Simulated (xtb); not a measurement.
# CH4GeNO (SMILES [N]=C[O][GeH3]) at GFN1-xTB

Aim: the vertical ionisation energy of CH4GeNO at GFN1-xTB, from 2 runs. 

Program for the calculation: xtb 6.7.1.

18 further runs of the same task are left out: 18 set aside as unsound or not needed.

**1. The molecule**

CH4GeNO has 8 atoms, charge 0, and is taken as a doublet. As SMILES, `[N]=C[O][GeH3]`. The shape comes from GFN2-xTB, which is rough for such elements, and wasn't checked as a minimum.

Bond lengths: N1–C2 1.235 Å, C2–O3 1.323 Å, O3–Ge4 1.836 Å, C2–H5 1.098 Å, Ge4–H6 1.492 Å, Ge4–H7 1.492 Å, Ge4–H8 1.495 Å. Angles: N1–C2–O3 123.4°, C2–O3–Ge4 108.8°, N1–C2–H5 121.8°, O3–C2–H5 114.7°, O3–Ge4–H6 106.4°, O3–Ge4–H7 106.3°, O3–Ge4–H8 99.4°, H6–Ge4–H7 115.3°, H6–Ge4–H8 114.0°, H7–Ge4–H8 113.5°.

**2. Energy and forces at GFN1-xTB**

Input file start.xyz:

```xyz
8
CH4GeNO
N      1.104080    -0.761750     1.075290
C      1.346680     0.265090     0.432980
O      0.479070     0.832670    -0.388540
Ge    -1.071010    -0.151400    -0.386280
H      2.314440     0.779300     0.506490
H     -1.594160    -0.108420     1.010060
H     -0.707630    -1.507670    -0.889940
H     -1.871450     0.652180    -1.360070
```

Started as:

```sh
$ xtb --gfn 1 --uhf 1 --grad -- start.xyz > run.log 2> xtb.err
```

What it wrote:

```text
* xtb version 6.7.1
[...]
          :  # basis functions                  30          :
[...]
          :  # electrons                        23          :
[...]
          :  Hamiltonian                  GFN1-xTB          :
[...]
          :  net charge                          0          :
          :  unpaired electrons                  1          :
[...]
   *** convergence criteria satisfied after 12 iterations ***
[...]
         ::                     SUMMARY                     ::
         :::::::::::::::::::::::::::::::::::::::::::::::::::::
         :: total energy             -13.749630965410 Eh    ::
         :: gradient norm              0.028061701488 Eh/a0 ::
         :: HOMO-LUMO gap              4.232296763262 eV    ::
         ::.................................................::
         :: SCC energy               -13.857770857112 Eh    ::
         :: -> electrostatic           0.068584626348 Eh    ::
         :: repulsion energy           0.110351843798 Eh    ::
         :: dispersion energy         -0.002211952096 Eh    ::
         :: halogen bond corr.         0.000000000000 Eh    ::
         :: add. restraining           0.000000000000 Eh    ::
         :: total charge              -0.000000000000 e     ::
         :::::::::::::::::::::::::::::::::::::::::::::::::::::
[...]
        12        1.0000           -0.4043497             -11.0029 (HOMO)
        13                         -0.2488157              -6.7706 (LUMO)
[...]
     #   Z sym  total        # sym  WBO       # sym  WBO       # sym  WBO
 ---------------------------------------------------------------------------
     1   7 N    2.365 --     2 C    1.859     4 Ge   0.252     3 O    0.165
     2   6 C    3.913 --     1 N    1.859     3 O    1.116     5 H    0.898
     3   8 O    2.251 --     2 C    1.116     4 Ge   0.895     1 N    0.165
     4  32 Ge   3.922 --     8 H    0.911     7 H    0.906     6 H    0.906
                             3 O    0.895     1 N    0.252
     5   1 H    1.005 --     2 C    0.898
     6   1 H    1.000 --     4 Ge   0.906
     7   1 H    1.000 --     4 Ge   0.906
     8   1 H    0.999 --     4 Ge   0.911
 ---------------------------------------------------------------------------
[...]
          | TOTAL ENERGY              -13.749630965410 Eh   |
          | GRADIENT NORM               0.028061701488 Eh/α |
          | HOMO-LUMO GAP               4.232296763262 eV   |
           -------------------------------------------------
[...]
```

Standard error:

```text
normal termination of xtb
```

Wall time 0.039 s (1 thread of Intel Xeon Platinum 8488C (Sapphire Rapids), shared host).

**3. The singlet cation at the same level**

Input file geom.xyz:

```xyz
8
start
N      1.10408    -0.76175     1.07529
C      1.34668     0.26509     0.43298
O      0.47907     0.83267    -0.38854
Ge    -1.07101    -0.15140    -0.38628
H      2.31444     0.77930     0.50649
H     -1.59416    -0.10842     1.01006
H     -0.70763    -1.50767    -0.88994
H     -1.87145     0.65218    -1.36007
```

Started as:

```sh
$ xtb geom.xyz --gfn 1 --chrg 1 --grad -P 1 > run.log 2> xtb.err
```

What it wrote:

```text
* xtb version 6.7.1
[...]
          :  # basis functions                  30          :
[...]
          :  # electrons                        22          :
[...]
          :  Hamiltonian                  GFN1-xTB          :
[...]
          :  net charge                          1          :
          :  unpaired electrons                  0          :
[...]
   *** convergence criteria satisfied after 16 iterations ***
[...]
         ::                     SUMMARY                     ::
         :::::::::::::::::::::::::::::::::::::::::::::::::::::
         :: total energy             -13.205658458534 Eh    ::
         :: gradient norm              0.081438055647 Eh/a0 ::
         :: HOMO-LUMO gap              0.387257811329 eV    ::
         ::.................................................::
         :: SCC energy               -13.313798350237 Eh    ::
         :: -> electrostatic           0.169079280595 Eh    ::
         :: repulsion energy           0.110351843798 Eh    ::
         :: dispersion energy         -0.002211952096 Eh    ::
         :: halogen bond corr.         0.000000000000 Eh    ::
         :: add. restraining           0.000000000000 Eh    ::
         :: total charge               1.000000000000 e     ::
         :::::::::::::::::::::::::::::::::::::::::::::::::::::
[...]
        11        1.9990           -0.6821342             -18.5618 (HOMO)
        12        0.0012           -0.6679027             -18.1746 (LUMO)
[...]
     #   Z sym  total        # sym  WBO       # sym  WBO       # sym  WBO
 ---------------------------------------------------------------------------
     1   7 N    2.734 --     2 C    1.852     4 Ge   0.357     3 O    0.173
                             8 H    0.133
     2   6 C    3.894 --     1 N    1.852     3 O    1.211     5 H    0.793
     3   8 O    2.273 --     2 C    1.211     4 Ge   0.801     1 N    0.173
     4  32 Ge   3.583 --     6 H    0.811     7 H    0.808     3 O    0.801
                             8 H    0.755     1 N    0.357
     5   1 H    0.958 --     2 C    0.793
     6   1 H    0.992 --     4 Ge   0.811
     7   1 H    0.992 --     4 Ge   0.808
     8   1 H    0.986 --     4 Ge   0.755     1 N    0.133
 ---------------------------------------------------------------------------
[...]
          | TOTAL ENERGY              -13.205658458534 Eh   |
          | GRADIENT NORM               0.081438055647 Eh/α |
          | HOMO-LUMO GAP               0.387257811329 eV   |
           -------------------------------------------------
[...]
```

Standard error:

```text
normal termination of xtb
```

It took 0.039 s on 1 thread of Intel Xeon Platinum 8488C (Sapphire Rapids), shared host.

**4. Results**

At GFN1-xTB:

```
                                          quantity         value
                     doublet CH4GeNO: total energy  -13.74963 Eh
                    doublet CH4GeNO: dipole moment        1.34 D
      doublet CH4GeNO: HOMO energy (partly filled)     -11.00 eV
                      doublet CH4GeNO: LUMO energy      -6.77 eV
                doublet CH4GeNO: dispersion energy  -5.81 kJ/mol
         doublet CH4GeNO: largest force on an atom    0.998 eV/Å
                      singlet cation: total energy  -13.20566 Eh
                       singlet cation: HOMO energy     -18.56 eV
                       singlet cation: LUMO energy     -18.17 eV
                     singlet cation: HOMO–LUMO gap       0.39 eV
                 singlet cation: dispersion energy  -5.81 kJ/mol
          singlet cation: largest force on an atom    3.024 eV/Å
vertical ionisation energy (to the singlet cation)     14.802 eV
```

Removing an electron at fixed nuclei costs 14.80 eV (341 kcal/mol). The largest force (doublet CH4GeNO) is 1.00 eV/Å: the shape isn't a stationary point for this species at this level. Only the singlet of the ionised species was computed; a triplet could lie lower. No empirical shift is applied, and without it xTB methods put this difference several eV too high.
